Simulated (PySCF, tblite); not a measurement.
# C₇H₁₃GaS: geometry, infrared bands and NMR shifts

Wanted: the infrared bands and NMR shifts of C₇H₁₃GaS (`C[S][GaH][CH2][C@@H]1C=CCC1`), by calculation.

The runs use tblite 0.8.0 and PySCF 2.14.0, with density-fitted response routines of our own; the level of theory stands in each step. All values are computed, except where a source is named. Atoms are numbered from 0 throughout.

## (1) The starting structure

22 atoms, charge 0, multiplicity 1; geometry from: force field or distance geometry start.

Bonds of the start (Å): C0–S1 1.84, S1–Ga2 2.31, Ga2–C3 1.90, C3–C4 1.50, C4–C5 1.48, C5–C6 1.34, C6–C7 1.48, C7–C8 1.50, C8–C4 1.52, C0–H9 1.13, C0–H10 1.11, C0–H11 1.08, Ga2–H12 1.57, C3–H13 1.13, C3–H14 1.11, C4–H15 1.12, C5–H16 1.10, C6–H17 1.08, C7–H18 1.12, C7–H19 1.10, C8–H20 1.10, C8–H21 1.10.

## (2) Optimising the geometry with GFN2-xTB

What the job is given:

```
{"job": {"kind": "relax", "xc": "GFN2-xTB", "basis": "xTB"}, "charge": 0, "multiplicity": 1}
C      4.397900     0.937800    -0.091000
S      2.687100     0.824700    -0.764200
Ga     1.927500    -0.753300     0.748900
C      0.137600    -1.088000     0.205100
C     -0.847900    -0.175400    -0.462400
C     -1.158800     1.052800     0.309000
C     -2.481400     1.241200     0.344900
C     -3.175800     0.166200    -0.393600
C     -2.165100    -0.933100    -0.518000
H      4.307300     0.929700     1.039300
H      4.851700     1.905300    -0.399400
H      4.939000     0.076100    -0.465100
H      2.645400    -1.914700     1.519900
H     -0.344700    -1.431300     1.168900
H      0.278200    -1.975200    -0.442900
H     -0.513600     0.075400    -1.496700
H     -0.474900     1.748800     0.809100
H     -3.005500     2.042700     0.844500
H     -4.065600    -0.196200     0.183600
H     -3.470800     0.593200    -1.367900
H     -2.263700    -1.635700     0.322300
H     -2.214200    -1.471700    -1.480800
```

Started as:

```bash
$ OMP_NUM_THREADS=1 python probes_run.py task.json out
```

This one command runs all jobs of the session in turn.

Output:

```text
step      E/eV     max force
  0    -707.62588    2.110
  1    -707.85286    1.377
  2    -707.94644    0.986
  3    -708.02401    0.742
  4    -708.08825    0.661
  5    -708.14843    0.754
  6    -708.20953    0.729
  7    -708.25996    0.710
  8    -708.30485    0.542
  9    -708.34646    0.702
 10    -708.39348    0.655
 11    -708.43933    0.481
 12    -708.47428    0.470
 13    -708.50154    0.432
 14    -708.52751    0.514
 15    -708.55096    0.425
 16    -708.56715    0.278
 17    -708.57785    0.216
 18    -708.58610    0.283
 19    -708.59372    0.264
 20    -708.59984    0.178
 21    -708.60429    0.158
 22    -708.60809    0.151
 23    -708.61208    0.151
 24    -708.61602    0.158
 25    -708.61957    0.133
 26    -708.62290    0.136
 27    -708.62606    0.133
 28    -708.62869    0.130
 29    -708.63071    0.136
 30    -708.63239    0.106
 31    -708.63387    0.094
 32    -708.63516    0.096
 33    -708.63629    0.081
 34    -708.63747    0.090
 35    -708.63873    0.085
 36    -708.63981    0.073
 37    -708.64055    0.054
 38    -708.64115    0.061
 39    -708.64190    0.076
 40    -708.64291    0.086
 41    -708.64399    0.069
 42    -708.64487    0.073
 43    -708.64560    0.059
 44    -708.64636    0.062
 45    -708.64717    0.060
 46    -708.64789    0.064
 47    -708.64845    0.058
 48    -708.64892    0.043
 49    -708.64934    0.042
 50    -708.64967    0.036
 51    -708.64995    0.037
 52    -708.65024    0.034
 53    -708.65055    0.041
 54    -708.65087    0.037
 55    -708.65122    0.041
 56    -708.65166    0.056
 57    -708.65231    0.069
 58    -708.65313    0.077
 59    -708.65394    0.069
 60    -708.65461    0.054
 61    -708.65523    0.054
 62    -708.65591    0.053
 63    -708.65665    0.058
 64    -708.65740    0.072
 65    -708.65819    0.067
 66    -708.65907    0.095
 67    -708.65992    0.085
 68    -708.66056    0.057
 69    -708.66104    0.054
 70    -708.66151    0.056
 71    -708.66200    0.057
 72    -708.66244    0.049
 73    -708.66281    0.040
 74    -708.66321    0.057
 75    -708.66368    0.061
 76    -708.66414    0.050
 77    -708.66447    0.039
 78    -708.66471    0.043
 79    -708.66502    0.053
 80    -708.66551    0.085
 81    -708.66609    0.086
 82    -708.66682    0.069
 83    -708.66757    0.052
 84    -708.66812    0.068
 85    -708.66868    0.075
 86    -708.66919    0.042
 87    -708.66959    0.048
 88    -708.67006    0.061
 89    -708.67065    0.089
 90    -708.67127    0.112
 91    -708.67174    0.048
 92    -708.67212    0.039
 93    -708.67246    0.048
 94    -708.67287    0.066
 95    -708.67337    0.063
 96    -708.67382    0.049
 97    -708.67431    0.051
 98    -708.67499    0.073
 99    -708.67587    0.105
100    -708.67670    0.074
101    -708.67699    0.096
102    -708.67765    0.081
103    -708.67797    0.066
104    -708.67852    0.048
105    -708.67882    0.047
106    -708.67919    0.045
107    -708.67954    0.048
108    -708.67996    0.046
109    -708.68033    0.035
110    -708.68057    0.030
111    -708.68070    0.025
112    -708.68084    0.026
113    -708.68098    0.027
114    -708.68108    0.018
115    -708.68114    0.014
116    -708.68117    0.014
117    -708.68120    0.011
118    -708.68123    0.011
119    -708.68126    0.010
```

Hardware: 1 thread of Arm Neoverse V1, shared host.

Relaxation path: (not every step is listed)

```csv
step,energy from step 0 (eV),largest force (eV/Å)
0,0.0000,2.1104
1,-0.2270,1.3771
2,-0.3206,0.9865
3,-0.3981,0.7421
4,-0.4624,0.6608
5,-0.5225,0.7536
6,-0.5836,0.7288
7,-0.6341,0.7104
8,-0.6790,0.5417
18,-0.9602,0.2831
28,-1.0028,0.1303
38,-1.0153,0.0610
48,-1.0230,0.0428
58,-1.0272,0.0768
68,-1.0347,0.0567
78,-1.0388,0.0434
88,-1.0442,0.0611
98,-1.0491,0.0728
108,-1.0541,0.0464
114,-1.0552,0.0175
115,-1.0553,0.0138
116,-1.0553,0.0139
117,-1.0553,0.0114
118,-1.0553,0.0108
119,-1.0554,0.0099
```

Close pairs (by a distance rule), those that changed most:

```
   bond  before (Å)  after (Å)  change (Å)
 Ga2–C3       1.900      2.055      +0.154
 S1–Ga2       2.314      2.246      -0.068
Ga2–H12       1.568      1.612      +0.044
  C7–C8       1.498      1.540      +0.041
  C0–H9       1.134      1.094      -0.040
 C3–H13       1.131      1.095      -0.036
  C3–C4       1.500      1.532      +0.032
 C7–H18       1.121      1.091      -0.029
```

The end geometry stands in the next job.

## (3) Harmonic vibrations with GFN2-xTB

What the job is given:

```
{"job": {"kind": "ir", "xc": "GFN2-xTB", "basis": "xTB"}, "charge": 0, "multiplicity": 1}
C      4.437401     0.946586    -0.171440
S      2.751523     0.772551    -0.870424
Ga     1.855269    -0.604633     0.660790
C     -0.020669    -1.405505     0.412819
C     -0.851270    -0.397710    -0.388085
C     -1.101228     0.866488     0.383942
C     -2.371331     1.226228     0.381110
C     -3.220332     0.283394    -0.416853
C     -2.276121    -0.893639    -0.724029
H      4.501095     0.441917     0.797083
H      4.641405     2.006563    -0.054910
H      5.143939     0.508109    -0.870063
H      2.879566    -0.888988     1.872395
H     -0.497521    -1.611836     1.377102
H      0.038957    -2.354370    -0.134507
H     -0.302343    -0.148667    -1.311131
H     -0.278836     1.390412     0.860615
H     -2.792097     2.096639     0.855038
H     -4.110245    -0.028457     0.132680
H     -3.557587     0.775996    -1.332679
H     -2.524792    -1.742816    -0.085938
H     -2.355192    -1.218878    -1.759728
```

Output:

```text
mode    cm-1     km/mol
  1      28.6      1.68
  2      36.0      1.03
  3      41.8      3.07
  4      55.7      0.26
  5      83.7      0.47
  6     123.8      0.99
  7     146.1      2.37
  8     193.1      6.77
  9     258.2      5.65
 10     263.6      3.95
 11     322.9     64.22
 12     351.5     53.05
 13     463.7      5.19
 14     539.0     55.31
 15     565.1    222.41
 16     610.7      8.79
 17     653.4     65.50
 18     706.1     17.85
 19     739.5      1.26
 20     760.4     23.84
 21     840.6      3.43
 22     867.2      0.05
 23     890.5      9.88
 24     947.7      1.20
 25     948.8      1.01
 26     973.2      3.21
 27     998.7      6.59
 28    1017.5      2.61
 29    1068.9      6.75
 30    1086.4      0.55
 31    1098.1      9.35
 32    1108.7      0.77
 33    1128.5      3.15
 34    1168.6     13.42
 35    1198.5      1.18
 36    1249.0     15.99
 37    1269.4      6.71
 38    1277.8      1.66
 39    1294.7      1.80
 40    1315.7      5.01
 41    1332.7      1.20
 42    1421.0    582.62
 43    1429.6      7.49
 44    1440.1    102.71
 45    1453.9      4.86
 46    1470.5      0.89
 47    1492.1      1.83
 48    1703.4      3.12
 49    2829.1     49.29
 50    2891.4     33.66
 51    2912.6     39.71
 52    2918.4      0.43
 53    2946.2     22.31
 54    2978.4     44.23
 55    2987.5     61.78
 56    2993.4     86.71
 57    3013.6     39.17
 58    3032.1      5.44
 59    3038.7      5.02
 60    3114.2     39.95
```

Hardware: 1 thread of Arm Neoverse V1, shared host.

The strongest bands and the atoms that carry them (share of the mass-weighted mode):

```csv
cm⁻¹,km/mol,atoms
323,64.2,H12 87 %
539,55.3,"H12 41 %, C3 31 %"
565,222.4,"H12 46 %, C3 29 %, H14 10 %"
653,65.5,"H13 26 %, H14 25 %, C3 20 %"
1421,582.6,H12 78 %
1440,102.7,"H13 38 %, H14 37 %, H12 16 %"
2988,61.8,"H20 66 %, H18 22 %"
2993,86.7,H16 92 %
```

## (4) Shielding tensors: PBE0/pcSseg-1

Same as in step 3 but for these lines:

```diff
@@ -1,2 +1,2 @@
-{"job": {"kind": "ir", "xc": "GFN2-xTB", "basis": "xTB"}, "charge": 0, "multiplicity": 1}
+{"job": {"kind": "nmr", "xc": "PBE0", "basis": "pcSseg-1"}, "charge": 0, "multiplicity": 1}
 C      4.437401     0.946586    -0.171440
```

Level: GIAO PBE0/pcSseg-1 NMR shielding, non-relativistic, gas phase.

Output:

```text
coarse grid: 82128 points
cycle   1  E = -2596.5062011857  dE =  3.540e-01  |g| = 1.056e+00  |ddm| = 4.295e+00
cycle   2  E = -2596.3968033445  dE =  1.094e-01  |g| = 1.313e+00  |ddm| = 1.589e+00
cycle   3  E = -2596.6332512185  dE = -2.364e-01  |g| = 1.116e-01  |ddm| = 1.077e+00
cycle   4  E = -2596.6357653523  dE = -2.514e-03  |g| = 4.195e-02  |ddm| = 1.697e-01
cycle   5  E = -2596.6362655984  dE = -5.002e-04  |g| = 8.188e-03  |ddm| = 5.542e-02
cycle   6  E = -2596.6362822097  dE = -1.661e-05  |g| = 2.579e-03  |ddm| = 1.232e-02
cycle   7  E = -2596.6362837764  dE = -1.567e-06  |g| = 8.272e-04  |ddm| = 3.262e-03
final grid: 173328 points
cycle   8  E = -2596.6362903455  dE =  1.715e-07  |g| = 1.317e-03  |ddm| = 3.113e-03
cycle   9  E = -2596.6362894821  dE =  8.634e-07  |g| = 2.265e-03  |ddm| = 2.941e-03
cycle  10  E = -2596.6362907776  dE = -1.296e-06  |g| = 1.449e-04  |ddm| = 1.913e-03
cycle  11  E = -2596.6362907829  dE = -5.364e-09  |g| = 1.818e-05  |ddm| = 1.557e-04
cycle  12  E = -2596.6362907830  dE = -8.413e-11  |g| = 5.046e-06  |ddm| = 2.560e-05
converged SCF energy = -2596.6362907830

GIAO shielding tensors (ppm)
atom      isotropic    diamagn.    paramagn.     s11        s22        s33       span
  0 C      166.368     249.816     -83.448    148.217    160.307    190.580     42.364
  1 S      523.588    1061.304    -537.716    300.374    612.874    657.515    357.141
  2 Ga    1136.796    2638.984   -1502.187    969.448   1205.260   1235.681    266.233
  3 C      148.218     253.756    -105.539    126.767    143.521    174.364     47.597
  4 C      137.481     247.207    -109.726    113.064    147.323    152.055     38.991
  5 C       40.832     257.316    -216.484    -63.074     64.570    121.001    184.075
  6 C       50.082     255.280    -205.198    -56.746     66.211    140.780    197.525
  7 C      148.473     251.086    -102.612    120.131    154.912    170.378     50.247
  8 C      150.763     247.324     -96.561    119.126    154.273    178.891     59.766
  9 H       28.977      28.623       0.353     23.025     29.104     34.800     11.775
 10 H       29.077      28.380       0.697     23.163     26.468     37.601     14.438
 11 H       29.111      27.420       1.690     23.132     26.516     37.685     14.553
 12 H       24.690      28.591      -3.900     19.770     20.322     33.978     14.208
 13 H       30.383      32.689      -2.306     26.306     30.329     34.514      8.209
 14 H       30.127      32.033      -1.906     25.455     29.513     35.414      9.959
 15 H       28.309      34.081      -5.772     22.883     28.917     33.128     10.246
 16 H       26.046      34.123      -8.077     22.282     25.139     30.717      8.434
 17 H       25.907      32.010      -6.103     24.237     24.840     28.644      4.407
 18 H       29.126      28.899       0.227     24.570     27.003     35.804     11.234
 19 H       29.083      29.262      -0.179     24.763     26.779     35.706     10.944
 20 H       30.467      31.385      -0.918     24.987     31.032     35.383     10.396
 21 H       29.369      30.543      -1.174     25.037     28.195     34.876      9.839
```

It took 75 s on 1 thread of Arm Neoverse V1, shared host; peak memory 1.1 GiB.

The references, computed at this level on geometries of the same kind, shield at (ppm): 1H TMS 31.72, 13C TMS 186.9, 33S CS2 504. Their shielding less the atom's gives the shift. The references are single molecules in the gas phase. Atoms listed in one row are averaged.

```
       atoms                              environment  σ (ppm)  δ (ppm)
          C5                                alkene CH     40.8    146.1
          C6                                alkene CH     50.1    136.8
          C4                           allylic sp3 CH    137.5     49.4
          C3                     sp3 CH2 bonded to Ga    148.2     38.7
          C7                          allylic sp3 CH2    148.5     38.5
          C8                        sp3 CH2 in a ring    150.8     36.2
          C0                methyl carbon bonded to S    166.4     20.6
         H12          hydrogen on a Ga bonded to C, S    24.69     7.03
         H17                 hydrogen on an alkene CH    25.91     5.81
         H16                 hydrogen on an alkene CH    26.05     5.67
         H15            hydrogen on an allylic sp3 CH    28.31     3.41
H9, H10, H11  hydrogen on a methyl carbon bonded to S    29.06     2.66
         H19           hydrogen on an allylic sp3 CH2    29.08     2.63
         H18           hydrogen on an allylic sp3 CH2    29.13     2.59
         H21         hydrogen on an sp3 CH2 in a ring    29.37     2.35
         H14      hydrogen on an sp3 CH2 bonded to Ga    30.13     1.59
         H13      hydrogen on an sp3 CH2 bonded to Ga    30.38     1.33
         H20         hydrogen on an sp3 CH2 in a ring    30.47     1.25
          S1                   sulfur bonded to C, Ga      524      -20
         Ga2                     Ga bonded to C, S, H     1137        –
```

Charges from the same density, by scheme (e):

```csv
atoms,Mulliken,IAO,Hirshfeld,ESP fit
C0,-0.37,-0.48,-0.12,-0.06
S1,-0.35,-0.17,-0.15,-0.40
Ga2,0.64,0.51,0.40,0.61
C3,-0.52,-0.51,-0.18,-0.69
C4,-0.34,-0.10,-0.03,0.51
C5,-0.10,-0.16,-0.06,-0.39
C6,-0.13,-0.15,-0.05,-0.15
C7,-0.18,-0.27,-0.07,0.00
C8,-0.13,-0.26,-0.07,-0.18
```

Mayer bond orders: C0–S1 0.98, S1–Ga2 1.03, Ga2–C3 0.85, C3–C4 1.00, C4–C5 1.00, C5–C6 1.89, C6–C7 1.04, C7–C8 1.04, C8–C4 0.99.

Ring of atoms C4, C5, C6, C7, C8: NICS(0) -2.5, NICS(1) -3.1, NICS(1)zz -2.3 ppm (means of both faces).

## (5) What came out

```
                                                              quantity                                                                 value
                             strongest single infrared mode (GFN2-xTB)                                                 1421 cm⁻¹, 583 km/mol
                                          zero-point energy (GFN2-xTB)                                                        108.8 kcal/mol
                                13C shifts against TMS (PBE0/pcSseg-1)                        146.1, 136.8, 49.4, 38.7, 38.5, 36.2, 20.6 ppm
1H shifts against TMS (PBE0/pcSseg-1, means over atoms taken as alike)  7.03, 5.81, 5.67, 3.41, 2.66, 2.63, 2.59, 2.35, 1.59, 1.33, 1.25 ppm
                                33S shifts against CS2 (PBE0/pcSseg-1)                                                               -20 ppm
                                      shieldings of Ga (PBE0/pcSseg-1)                                                        Ga2 1136.8 ppm
```

In words: Over 119 steps the energy fell by 1.055 eV; of the close pairs, Ga2–C3 changed most, 1.900 to 2.055 Å. No mode is imaginary among the 60: a minimum at this level. The strongest single mode, at 1421 cm⁻¹, moves mainly H12. GFN2-xTB is a fitted tight-binding method: band positions and strengths are rough. Its intensities can rank the bands wrongly. At PBE0/pcSseg-1: The widest tensor belongs to S1: span 357 ppm, with a paramagnetic part of -538 ppm. Spin-orbit coupling is left out, which matters for shieldings and couplings at and beside the heavy atoms.
